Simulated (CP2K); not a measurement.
# AlSiH3ClF (SMILES [F][AlH][SiH2]Cl): a chain of runs

Aim: a structure relaxation (PM3), then vibrational wavenumbers of AlSiH3ClF. 

The results are computed with CP2K 2026.2.

1 further run of the same task is left out (it didn't finish).

### 1 The structure to begin with

AlSiH3ClF: 7 atoms, total charge 0, spin state singlet. As SMILES, `[F][AlH][SiH2]Cl`. All atoms were displaced at random from a relaxed shape. The run starts from this shape.

Bond lengths: F1–Al2 1.776 Å, Al2–Si3 2.371 Å, Si3–Cl4 2.082 Å, Al2–H5 1.589 Å, Si3–H6 1.474 Å, Si3–H7 1.540 Å. Angles: F1–Al2–Si3 118.7°, Al2–Si3–Cl4 110.5°, F1–Al2–H5 120.9°, Si3–Al2–H5 120.4°, Al2–Si3–H6 112.7°, Al2–Si3–H7 107.8°, Cl4–Si3–H6 111.2°, Cl4–Si3–H7 108.3°, H6–Si3–H7 106.0°.

### 2 A geometry optimisation at PM3 (run 1)

File molecule.inp:

```
&GLOBAL
  PROJECT_NAME molecule
  RUN_TYPE GEO_OPT
  PRINT_LEVEL LOW
&END GLOBAL

&FORCE_EVAL
  METHOD Quickstep
  &DFT
    # Quickstep
    &QS
      METHOD PM3
      EPS_DEFAULT 1.0E-10
      &SE
        &COULOMB
          CUTOFF [angstrom] 50
          RC_RANGE [angstrom] 0
        &END COULOMB
        &EXCHANGE
          CUTOFF [angstrom] 50
          RC_RANGE [angstrom] 0
        &END EXCHANGE
      &END SE
    &END QS
    # isolated system
    &POISSON
      PERIODIC NONE
      POISSON_SOLVER ANALYTIC
    &END POISSON
    &SCF
      SCF_GUESS ATOMIC
      EPS_SCF 1.0E-07
      MAX_SCF 100
      ADDED_MOS 2
      &DIAGONALIZATION
        ALGORITHM STANDARD
      &END DIAGONALIZATION
      &MIXING
        METHOD DIRECT_P_MIXING
        ALPHA 0.4
      &END MIXING
    &END SCF
    # extra output
    &PRINT
      &MOMENTS
        PERIODIC F
        REFERENCE COM
        MAX_MOMENT 1
      &END MOMENTS
      &MULLIKEN OFF
      &END MULLIKEN
      &HIRSHFELD OFF
      &END HIRSHFELD
    &END PRINT
  &END DFT
  # structure
  &SUBSYS
    &CELL
      ABC 19.8 20.1 19
      PERIODIC NONE
    &END CELL
    &COORD
      F     -1.744822    -1.622768     1.308235
      Al    -0.779865    -1.118858    -0.094788
      Si     0.644632     0.764452     0.120836
      Cl     0.174367     2.202614    -1.309834
      H     -0.896077    -1.882691    -1.482788
      H      0.627295     1.337010     1.479096
      H      2.090010     0.292819    -0.123787
    &END COORD
    &TOPOLOGY
      &CENTER_COORDINATES
      &END CENTER_COORDINATES
    &END TOPOLOGY
  &END SUBSYS
&END FORCE_EVAL

&MOTION
  &GEO_OPT
    OPTIMIZER LBFGS
    MAX_ITER 100
    MAX_FORCE 1.0E-04
    RMS_FORCE 6.7E-05
  &END GEO_OPT
  &PRINT
    &TRAJECTORY
      &EACH
        GEO_OPT 1
      &END EACH
    &END TRAJECTORY
    &FORCES ON
      &EACH
        GEO_OPT 1
      &END EACH
    &END FORCES
    &RESTART OFF
    &END RESTART
    &RESTART_HISTORY OFF
    &END RESTART_HISTORY
  &END PRINT
&END MOTION
```

Run with:

```sh
$ OMP_NUM_THREADS=1 cp2k.psmp -i molecule.inp -o molecule.out
```

Standard output:

```text
CP2K| version string:                                       CP2K version 2026.2
[...]
 GLOBAL| Method name                                                        CP2K
[...]
 GLOBAL| Run type                                                        GEO_OPT
[...]
                             - Atoms:                                          7
[...]
                             - Spherical basis functions:                     19
[...]
 Number of electrons:                                                         24
[...]
     1 P_Mix/Diag. 0.40E+00    0.0     0.86434526       -31.0932649341 -3.11E+01
[...]
  *** SCF run converged in    27 steps ***
[...]
 ENERGY| Total FORCE_EVAL ( QS ) energy [hartree]            -34.034309422392965
[...]
 OPT| Step number                                                              1
[...]
 OPT| Total energy [hartree]                                      -34.0458461552
[...]
 OPT| Step number                                                             46
[...]
 OPT| Total energy [hartree]                                      -34.0533016622
[...]
 OPT| Step number                                                             47
[...]
 OPT| Total energy [hartree]                                      -34.0533017519
[...]
 ***                    GEOMETRY OPTIMIZATION COMPLETED                      ***
[...]
    16 DIIS/Diag.  0.50E-07    0.0     0.00000009       -34.0533017519 -2.84E-14
  *** SCF run converged in    16 steps ***
  Core-core repulsion energy [eV]:                            903.11490767153316
  Core Hamiltonian energy [eV]:                             -1487.77672393421608
  Two-electron integral energy [eV]:                         -683.95129858347184
  Electronic energy [eV]:                                   -1829.75237322595194
  Total energy [eV]:                                         -926.63746555441890
  Atomic reference energy [eV]:                               923.58664654568918
  Heat of formation [kcal/mol]:                               -70.35356325137653
[...]
 SE_DIPOLE| Moment [Debye]         -0.51500181       0.44372041      -0.97750642
 SE_DIPOLE| Derivative [a.u.]       0.00000000       0.00000000       0.00000000
 ENERGY| Total FORCE_EVAL ( QS ) energy [hartree]            -34.053301751912016
[...]
```

Wall time 2.5 s (1 thread of Arm Neoverse N1, shared host); peak memory 0.14 GiB.

Step by step:

```csv
step,energy from the first frame kept (eV),largest force (eV/Å)
1,0.0000,1.2780
3,-0.0538,0.2539
5,-0.0691,0.3185
7,-0.0880,0.3743
9,-0.0933,0.0840
11,-0.0960,0.0734
13,-0.0992,0.3263
15,-0.1042,0.0713
17,-0.1064,0.5854
19,-0.1123,0.2083
21,-0.1203,0.7140
23,-0.1516,0.6056
25,-0.1729,0.6343
27,-0.1802,0.0817
29,-0.1830,0.1586
31,-0.1888,0.1283
33,-0.1971,0.3547
35,-0.2004,0.0584
37,-0.2020,0.0590
39,-0.2025,0.0237
41,-0.2026,0.0236
43,-0.2028,0.0366
45,-0.2029,0.0181
47,-0.2029,0.0041
48,-0.2029,0.0041
```

After the run. Bond lengths: F1–Al2 1.654 Å, Al2–Si3 2.436 Å, Si3–Cl4 2.087 Å, Al2–H5 1.539 Å, Si3–H6 1.488 Å, Si3–H7 1.516 Å. Angles: F1–Al2–Si3 126.9°, Al2–Si3–Cl4 125.1°, F1–Al2–H5 126.1°, Si3–Al2–H5 106.8°, Al2–Si3–H6 123.3°, Al2–Si3–H7 75.3°, Cl4–Si3–H6 107.6°, Cl4–Si3–H7 108.7°, H6–Si3–H7 108.4°.

### 3 The harmonic vibrations at PM3 (run 2)

File calc.inp:

```
&GLOBAL
  PROJECT_NAME calc
  RUN_TYPE VIBRATIONAL_ANALYSIS
  PRINT_LEVEL LOW
&END GLOBAL
&FORCE_EVAL
  METHOD QUICKSTEP
  &DFT
    # Quickstep
    &QS
      METHOD PM3
      EPS_DEFAULT 1.0E-10
      &SE
        &COULOMB
          CUTOFF [angstrom] 50
          RC_RANGE [angstrom] 0
        &END COULOMB
        &EXCHANGE
          CUTOFF [angstrom] 50
          RC_RANGE [angstrom] 0
        &END EXCHANGE
      &END SE
    &END QS
    # isolated system
    &POISSON
      PERIODIC NONE
      POISSON_SOLVER ANALYTIC
    &END POISSON
    # SCF settings
    &SCF
      SCF_GUESS ATOMIC
      EPS_SCF 1.0E-08
      MAX_SCF 100
      ADDED_MOS 2
      &DIAGONALIZATION
        ALGORITHM STANDARD
      &END DIAGONALIZATION
      &MIXING
        METHOD DIRECT_P_MIXING
        ALPHA 0.4
      &END MIXING
    &END SCF
    # extra output
    &PRINT
      &MOMENTS
        PERIODIC F
        REFERENCE COM
        MAX_MOMENT 1
      &END MOMENTS
      &MULLIKEN OFF
      &END MULLIKEN
      &HIRSHFELD OFF
      &END HIRSHFELD
    &END PRINT
  &END DFT
  # structure
  &SUBSYS
    &CELL
      ABC 18.7 20.4 18.9
      PERIODIC NONE
    &END CELL
    &COORD
      F      8.490089     7.753264    10.780342
      Al     8.916179     8.722304     9.509973
      Si    10.139441    10.825950     9.621714
      Cl    10.435908    12.128042     8.018423
      H      8.711836     8.405351     8.018365
      H     10.300177    11.611086    10.875172
      H     11.213751     9.756851     9.585903
    &END COORD
    &TOPOLOGY
      &CENTER_COORDINATES
      &END CENTER_COORDINATES
    &END TOPOLOGY
  &END SUBSYS
&END FORCE_EVAL
&VIBRATIONAL_ANALYSIS
  DX 0.01
  INTENSITIES T
  NPROC_REP 1
  # extra output
  &PRINT
    &PROGRAM_RUN_INFO ON
    &END PROGRAM_RUN_INFO
  &END PRINT
&END VIBRATIONAL_ANALYSIS
```

Run with:

```sh
$ OMP_NUM_THREADS=1 cp2k.psmp -i calc.inp -o calc.out
```

Standard output:

```text
CP2K| version string:                                       CP2K version 2026.2
[...]
 GLOBAL| Method name                                                        CP2K
[...]
 GLOBAL| Run type                                           VIBRATIONAL_ANALYSIS
[...]
                             - Atoms:                                          7
[...]
                             - Spherical basis functions:                     19
[...]
  Dipole moment [Debye]
    X=   -0.00068141 Y=    0.00145550 Z=    0.00903893     Total=     0.00918069
 VIB|
[...]
 VIB|Frequency (cm^-1)  8.0038457229E+01    8.6231394029E+01    1.4320494318E+02
 VIB|IR int (KM/Mole)   1.0340644957E+01    6.7176496673E+00    2.7153616571E+00
[...]
 VIB|Frequency (cm^-1)  7.5013306929E+02    8.6963236054E+02    9.8195393892E+02
 VIB|IR int (KM/Mole)   3.6530797161E+02    1.6980005657E+02    1.0421328311E+02
[...]
 VIB|Frequency (cm^-1)  1.8735570875E+03    1.9060121114E+03    1.9359321325E+03
 VIB|IR int (KM/Mole)   1.8639403860E-01    7.0783369960E+00    1.5411831741E+01
[...]
```

It took 3.6 s on 1 thread of Arm Neoverse N1, shared host; peak memory 0.14 GiB.

### 4 Results

| quantity | value |
| --- | --- |
| run 1, PM3: total energy at the end | -34.05330 Eh |
| run 1, PM3: dipole moment | 1.19 D |
| run 1, PM3: heat of formation | -70.4 kcal/mol |
| run 2, PM3: lowest harmonic wavenumber | 80 cm⁻¹ |
| run 2, PM3: highest harmonic wavenumber | 1936 cm⁻¹ |
| run 2, PM3: zero-point energy | 66.8 kJ/mol |

**Reading.** The optimisation (run 1, PM3) took 47 steps. All 15 modes (run 2, PM3) are real, so the shape is a minimum at this level.
